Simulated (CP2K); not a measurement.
# C3H4AlF (SMILES C#[C][Al]([CH3])[F]): BLYP-D3(BJ)/DZVP-MOLOPT-SR-GTH (core potential)

Aim: the energy change on altering one bond length of C3H4AlF at BLYP-D3(BJ)/DZVP-MOLOPT-SR-GTH (core potential), from 2 runs. 

The calculation is run with CP2K 2026.2.

## Step 1: The molecule

The species is C3H4AlF (9 atoms), meant as a singlet with charge 0. As SMILES, `C#[C][Al]([CH3])[F]`. The coordinates come from a PBE0-D4/def2-TZVP relaxation.

Bond lengths: C1–C2 1.210 Å, C2–Al3 1.900 Å, Al3–C4 1.931 Å, Al3–F5 1.650 Å, C1–H6 1.067 Å, C4–H7 1.094 Å, C4–H8 1.094 Å, C4–H9 1.092 Å. Some angles: C1–C2–Al3 177.8°, C2–Al3–C4 124.6°, C2–Al3–F5 116.1°, C4–Al3–F5 119.2°, C2–C1–H6 179.6°, Al3–C4–H7 110.8°, Al3–C4–H8 110.9°, Al3–C4–H9 112.0°, H7–C4–H8 106.6°, H7–C4–H9 108.1°.

## Step 2: The energy at BLYP-D3(BJ)/DZVP-MOLOPT-SR-GTH (core potential)

run.inp reads:

```
&force_eval
  method QS
  &dft
    basis_set_file_name BASIS_MOLOPT
    potential_file_name GTH_POTENTIALS
    &qs
      method GPW
      eps_default 1.0E-10
    &end qs
    &mgrid
      cutoff 400
      rel_cutoff 50
      ngrids 4
    &end mgrid
    &poisson
      periodic NONE
      poisson_solver MULTIPOLE
    &end poisson
    &scf
      scf_guess ATOMIC
      eps_scf 1.0E-06
      max_scf 100
      added_mos 3
      &diagonalization
        algorithm STANDARD
      &end diagonalization
      &mixing
        method PULAY_MIXING
        alpha 0.2
        nbuffer 4
      &end mixing
    &end scf
    &xc
      &xc_functional BLYP
      &end xc_functional
      &vdw_potential
        potential_type PAIR_POTENTIAL
        &pair_potential
          type DFTD3(BJ)
          parameter_file_name dftd3.dat
          reference_functional BLYP
          r_cutoff 15
        &end pair_potential
      &end vdw_potential
    &end xc
    &print
      &moments
        periodic F
        reference COM
        max_moment 1
      &end moments
      &mo ON
        energies T
        occupation_numbers T
        ndigits 6
        &each
          qs_scf 0
        &end each
        add_last NUMERIC
      &end mo
      &hirshfeld OFF
      &end hirshfeld
    &end print
  &end dft
  &subsys
    &cell
      abc 9.4 13.2 10.2
      periodic NONE
    &end cell
    &coord
      C      0.214800     2.769900     0.344200
      C      0.305500     1.631300    -0.055000
      Al     0.406600    -0.178300    -0.626600
      C     -0.438400    -1.662200     0.274100
      F      1.286200    -0.460300    -1.993400
      H      0.139200     3.776200     0.690400
      H     -1.159600    -2.156900    -0.383600
      H      0.298900    -2.419800     0.555700
      H     -0.964600    -1.346100     1.177300
    &end coord
    &topology
      &center_coordinates
      &end center_coordinates
    &end topology
    &kind C
      basis_set DZVP-MOLOPT-SR-GTH-q4
      potential GTH-BLYP-q4
    &end kind
    &kind Al
      basis_set DZVP-MOLOPT-SR-GTH-q3
      potential GTH-BLYP-q3
    &end kind
    &kind F
      basis_set DZVP-MOLOPT-SR-GTH-q7
      potential GTH-BLYP-q7
    &end kind
    &kind H
      basis_set DZVP-MOLOPT-SR-GTH-q1
      potential GTH-BLYP-q1
    &end kind
  &end subsys
&end force_eval

&global
  project run
  run_type ENERGY
  print_level MEDIUM
&end global
```

The run is started by

```console
OMP_NUM_THREADS=1 cp2k.psmp -i run.inp > run.out 2>&1
```

What it wrote:

```text
CP2K| version string:                                       CP2K version 2026.2
[...]
 GLOBAL| Method name                                                        CP2K
[...]
 GLOBAL| Run type                                                         ENERGY
[...]
 DFT| Spin restricted Kohn-Sham (RKS) calculation                            RKS
 DFT| Multiplicity                                                             1
[...]
 DFT| Charge                                                                   0
[...]
 FUNCTIONAL| BECKE88:
 FUNCTIONAL| LYP:
[...]
 QS| Method:                                                                 GPW
[...]
 QS| Density cutoff [a.u.]:                                                200.0
[...]
 QS| Relative density cutoff [a.u.]:                                        25.0
[...]
                             - Atoms:                                          9
[...]
                             - Spherical basis functions:                     85
[...]
 Number of electrons:                                                         26
[...]
     1 NoMix/Diag. 0.20E+00    1.2     1.22674741       -44.6584416250 -4.47E+01
[...]
    50 Pulay/Diag. 0.20E+00    1.3     0.00000036       -45.6743022633 -1.47E-06
  *** SCF run converged in    50 steps ***
[...]
  Overlap energy of the core charge distribution:               0.00001352143963
  Self energy of the core charge distribution:               -115.97684370812223
  Core Hamiltonian energy:                                     33.87139904636420
  Hartree energy:                                              48.43040294340396
  Exchange-correlation energy:                                -11.98717311499444
  Dispersion energy:                                           -0.01210095141657
  Total energy:                                               -45.67430226332547
[...]
                     Mulliken Population Analysis
 #  Atom  Element  Kind  Atomic population                           Net charge
       1     C        1          3.944910                              0.055090
       2     C        1          4.085263                             -0.085263
       3     Al       2          2.343686                              0.656314
       4     C        1          4.387798                             -0.387798
       5     F        3          7.432714                             -0.432714
       6     H        4          0.979751                              0.020249
       7     H        4          0.942084                              0.057916
       8     H        4          0.941987                              0.058013
       9     H        4          0.941807                              0.058193
 # Total charge                             26.000000                 -0.000000
[...]
  Dipole moment [Debye]
    X= -0.1080478E+01 Y=  0.3608948E+00 Z=  0.1670608E+01  Total=      2.0220307
 ENERGY| Total FORCE_EVAL ( QS ) energy [hartree]            -45.674302263325465
[...]
```

It took 74 s on 1 thread of Arm Neoverse V2, shared host; peak memory 1.4 GiB.

## Step 3: The distorted shape at the same level

calc.inp reads:

```
&GLOBAL
  PROJECT_NAME calc
  RUN_TYPE ENERGY
  PRINT_LEVEL MEDIUM
&END GLOBAL

&FORCE_EVAL
  METHOD QS
  &DFT
    BASIS_SET_FILE_NAME BASIS_MOLOPT
    POTENTIAL_FILE_NAME GTH_POTENTIALS
    # Quickstep
    &QS
      METHOD GPW
      EPS_DEFAULT 1.0E-10
    &END QS
    # plane-wave cutoff in Ry
    &MGRID
      CUTOFF 400
      REL_CUTOFF 50
      NGRIDS 4
    &END MGRID
    # isolated system
    &POISSON
      PERIODIC NONE
      POISSON_SOLVER MULTIPOLE
    &END POISSON
    &SCF
      SCF_GUESS ATOMIC
      EPS_SCF 1.0E-06
      MAX_SCF 50
      &OT
        MINIMIZER DIIS
        PRECONDITIONER FULL_ALL
      &END OT
      &OUTER_SCF
        EPS_SCF 1.0E-06
        MAX_SCF 8
      &END OUTER_SCF
    &END SCF
    &XC
      &XC_FUNCTIONAL BLYP
      &END XC_FUNCTIONAL
      &VDW_POTENTIAL
        POTENTIAL_TYPE PAIR_POTENTIAL
        &PAIR_POTENTIAL
          TYPE DFTD3(BJ)
          PARAMETER_FILE_NAME dftd3.dat
          REFERENCE_FUNCTIONAL BLYP
          R_CUTOFF 15
        &END PAIR_POTENTIAL
      &END VDW_POTENTIAL
    &END XC
    # extra output
    &PRINT
      &MOMENTS
        PERIODIC F
        REFERENCE COM
        MAX_MOMENT 1
      &END MOMENTS
      &MO_CUBES
        NLUMO 3
        NHOMO -1
        WRITE_CUBE F
      &END MO_CUBES
      &HIRSHFELD OFF
      &END HIRSHFELD
    &END PRINT
  &END DFT
  &SUBSYS
    # box in angstrom
    &CELL
      ABC 9.4 13.8 10.2
      PERIODIC NONE
    &END CELL
    &COORD
      UNIT bohr
      C     -0.7086889     6.3796436     0.2247395
      C     -0.5372907     4.2280014    -0.5296392
      Al    -0.3462394     0.8083530    -1.6098067
      C     -1.9430580    -1.9958116     0.0922697
      F      1.3159637     0.2754503    -4.1926843
      H     -0.8515522     8.2812750     0.8789626
      H     -3.3059285    -2.9306591    -1.1506032
      H      0.5648391    -4.5727593     1.0501208
      H     -2.9374319    -1.3984691     1.7990703
    &END COORD
    &TOPOLOGY
      &CENTER_COORDINATES
      &END CENTER_COORDINATES
    &END TOPOLOGY
    &KIND C
      BASIS_SET DZVP-MOLOPT-SR-GTH-q4
      POTENTIAL GTH-BLYP-q4
    &END KIND
    &KIND Al
      BASIS_SET DZVP-MOLOPT-SR-GTH-q3
      POTENTIAL GTH-BLYP-q3
    &END KIND
    &KIND F
      BASIS_SET DZVP-MOLOPT-SR-GTH-q7
      POTENTIAL GTH-BLYP-q7
    &END KIND
    &KIND H
      BASIS_SET DZVP-MOLOPT-SR-GTH-q1
      POTENTIAL GTH-BLYP-q1
    &END KIND
  &END SUBSYS
&END FORCE_EVAL
```

The run is started by

```console
OMP_NUM_THREADS=1 cp2k.psmp -i calc.inp > calc.out 2>&1
```

What it wrote (excerpt; [...] marks lines left out):

```text
CP2K| version string:                                       CP2K version 2026.2
[...]
 GLOBAL| Method name                                                        CP2K
[...]
 GLOBAL| Run type                                                         ENERGY
[...]
 DFT| Spin restricted Kohn-Sham (RKS) calculation                            RKS
 DFT| Multiplicity                                                             1
[...]
 DFT| Charge                                                                   0
[...]
 FUNCTIONAL| BECKE88:
 FUNCTIONAL| LYP:
[...]
 QS| Method:                                                                 GPW
[...]
 QS| Density cutoff [a.u.]:                                                200.0
[...]
 QS| Relative density cutoff [a.u.]:                                        25.0
[...]
                             - Atoms:                                          9
[...]
                             - Spherical basis functions:                     85
[...]
 Number of electrons:                                                         26
[...]
     1 OT DIIS     0.15E+00    1.3     0.19886254       -42.5056190886 -4.25E+01
[...]
     4 OT DIIS     0.15E+00    1.4     0.00000019       -45.5466514957 -2.44E-10
  *** SCF run converged in     4 steps ***
[...]
  Overlap energy of the core charge distribution:               0.00001324761607
  Self energy of the core charge distribution:               -115.97684370812223
  Core Hamiltonian energy:                                     33.61849836284055
  Hartree energy:                                              48.68197405804600
  Exchange-correlation energy:                                -11.85726285139699
  Dispersion energy:                                           -0.01303060464192
  Total energy:                                               -45.54665149565854
[...]
                     Mulliken Population Analysis
 #  Atom  Element  Kind  Atomic population                           Net charge
       1     C        1          3.944843                              0.055157
       2     C        1          4.085233                             -0.085233
       3     Al       2          2.436299                              0.563701
[...]
  Dipole moment [Debye]
    X= -0.1126369E+01 Y=  0.2088771E+00 Z=  0.1759062E+01  Total=      2.0991987
[...]
 HOMO - LUMO gap [eV] :    4.110155
 ENERGY| Total FORCE_EVAL ( QS ) energy [hartree]            -45.546651495658537
[...]
```

It took 77 s on 1 thread of Arm Neoverse V2, shared host; peak memory 1.1 GiB.

## Step 4: Results

At BLYP-D3(BJ)/DZVP-MOLOPT-SR-GTH (core potential):

| quantity | value |
| --- | --- |
| first shape: total energy | -45.67430 Eh |
| first shape: dipole moment | 2.02 D |
| first shape: HOMO energy | -6.69 eV |
| first shape: LUMO energy | -1.65 eV |
| first shape: HOMO–LUMO gap | 5.04 eV |
| first shape: dispersion energy | -31.77 kJ/mol |
| distorted shape: total energy | -45.54665 Eh |
| distorted shape: dipole moment | 2.10 D |
| distorted shape: HOMO energy | -6.52 eV |
| distorted shape: LUMO energy | -2.41 eV |
| distorted shape: HOMO–LUMO gap | 4.11 eV |
| distorted shape: dispersion energy | -34.21 kJ/mol |
| energy change with the C4–H8 bond stretched from 1.094 to 1.969 Å | 3.474 eV |

With the C4–H8 bond stretched from 1.094 to 1.969 Å the energy rises by 3.47 eV (80 kcal/mol). The first shape isn't relaxed at this level, so the change isn't measured from a minimum.
